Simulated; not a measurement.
**MnAl2: a trial structure relaxed**

Aim: relax a trial structure of MnAl2 and see where it ends.

Computed with an electronic-structure code (DFT PBE, scalar-relativistic, plane waves, PAW, unless a step's input says otherwise).

### Step 1. The system as given

Symmetry: Fm-3m, No. 225, cubic system. The conventional cell has a = 5.974 Å, b = 5.974 Å, c = 5.974 Å, α = 90.00°, β = 90.00°, γ = 90.00°. Mn (site symmetry m-3m) has 8 Al at 2.59 Å as nearest neighbours. Al (site symmetry -43m) is surrounded by 4 Mn at 2.59 Å.

Structure file:

```xyz
3
Lattice="0.0000 2.9868 2.9868 2.9868 0.0000 2.9868 2.9868 2.9868 0.0000" Properties=species:S:1:pos:R:3 pbc="T T T"
Mn    0.0000    0.0000    0.0000
Al    1.4934    1.4934    1.4934
Al    4.4803    4.4803    4.4803
```

Recipe of the guess: random cell by space group and Wyckoff sites (Fm-3m, No. 225). Its size is a rough estimate.

### Step 2. Probe: one point on a coarse mesh

Contents of input.yaml:

```yaml
crystal:
  lattice:
    - [0.0, 2.98684493, 2.98684493]
    - [2.98684493, 0.0, 2.98684493]
    - [2.98684493, 2.98684493, 0.0]
  atoms:
    - { symbol: Mn, position: [0.0, 0.0, 0.0], spin: 4.0 }
    - { symbol: Al, position: [0.25, 0.25, 0.25] }
    - { symbol: Al, position: [0.75, 0.75, 0.75] }
basis:
  ecutwfc: 420
kpoints:
  mp_grid: { grid: [6, 6, 6] }
hamiltonian:
  xc: pbe
scf:
  occupations: { method: gaussian, width: 0.1 }
  lower_state_search: "off"
output:
  forces: true
  stress: true
  eigenvalues: true
  populations: true
magnetization:
  spin_polarized: true
```

Launch:

```console
$ dft run input.yaml --threads 1 --pin off --max-ram 2560MiB --backend cpu --events-out ev --progress --plain --runs-dir out
```

Log, shortened:

```text
[...]
SCF converged after 11 iterations
an eigenvalue changed by more than its tolerance at an iteration that met the thresholds in force, so the SCF went on 1 time: the last check found none over its tolerance
Magnetization: 2.8708 μB (11.9354 up, 9.0646 down)
Absolute magnetization: 3.3668 μB (∫|ρ↑−ρ↓|, with the PAW one-centre terms)
Spin contamination: 0.1826 ħ² per cell (⟨S²⟩ above its minimum at these occupations)
Per-site moments (μB) at R_I (Å): [(2.8496760253700377, 1.0670069794497108), (-0.0545979530292031, 1.0670069794497108), (-0.054597953029202895, 1.0670069794497108)]
Free energy (F): -4973.545503 eV
[...]
E sigma→0 (E₀):  -4973.539782 eV
[...]
  atom   2  Al    -0.00000000    -0.00000000     0.00000000
  atom   3  Al     0.00000000    -0.00000000     0.00000000
[...]
--- Stress (GPa, compression-positive) ---
       -2.380880       0.000000      -0.000000
        0.000000      -2.380880      -0.000000
       -0.000000       0.000000      -2.380880
  P = ⅓ Tr σ = -2.3809 GPa (-23.809 kbar)
--- Band table (eV; the first three rows and the last of 32) ---
  k-point 0 ↑: bands = ["-72.3625", "-41.1248", "-41.1248", "-41.1248", "-1.0064", "5.1213", "5.1213", "5.1213", "5.9150", "5.9150", "11.4229", "11.6436", "11.6436", "11.6436", "12.0833", "12.0833", "12.0833"]
[...]
--- Löwdin populations: 3 sites ---
  site symbol       q [e]    m [muB]
     0     Mn     14.4586     3.1170
     1     Al      3.2037    -0.1417
     2     Al      3.2037    -0.1417
  spilling = 0.006376 (of n_electrons = 21.000000)
```

Run time: 3.5 s. Hardware: 1 thread of Intel Xeon at 2.70GHz, shared host; peak memory 0.33 GiB.

Site by site:

```
atom  moment in the atom's sphere (μB)  Löwdin electrons
 Mn1                              2.85             14.46
 Al2                             -0.05              3.20
 Al3                             -0.05              3.20
```

Read-out: pressure -2.4 GPa, largest force 0.00 eV/Å, gap on this mesh none (metal). A guess like this is first relaxed loosely on the coarse mesh.

[end of part 1 of 3]
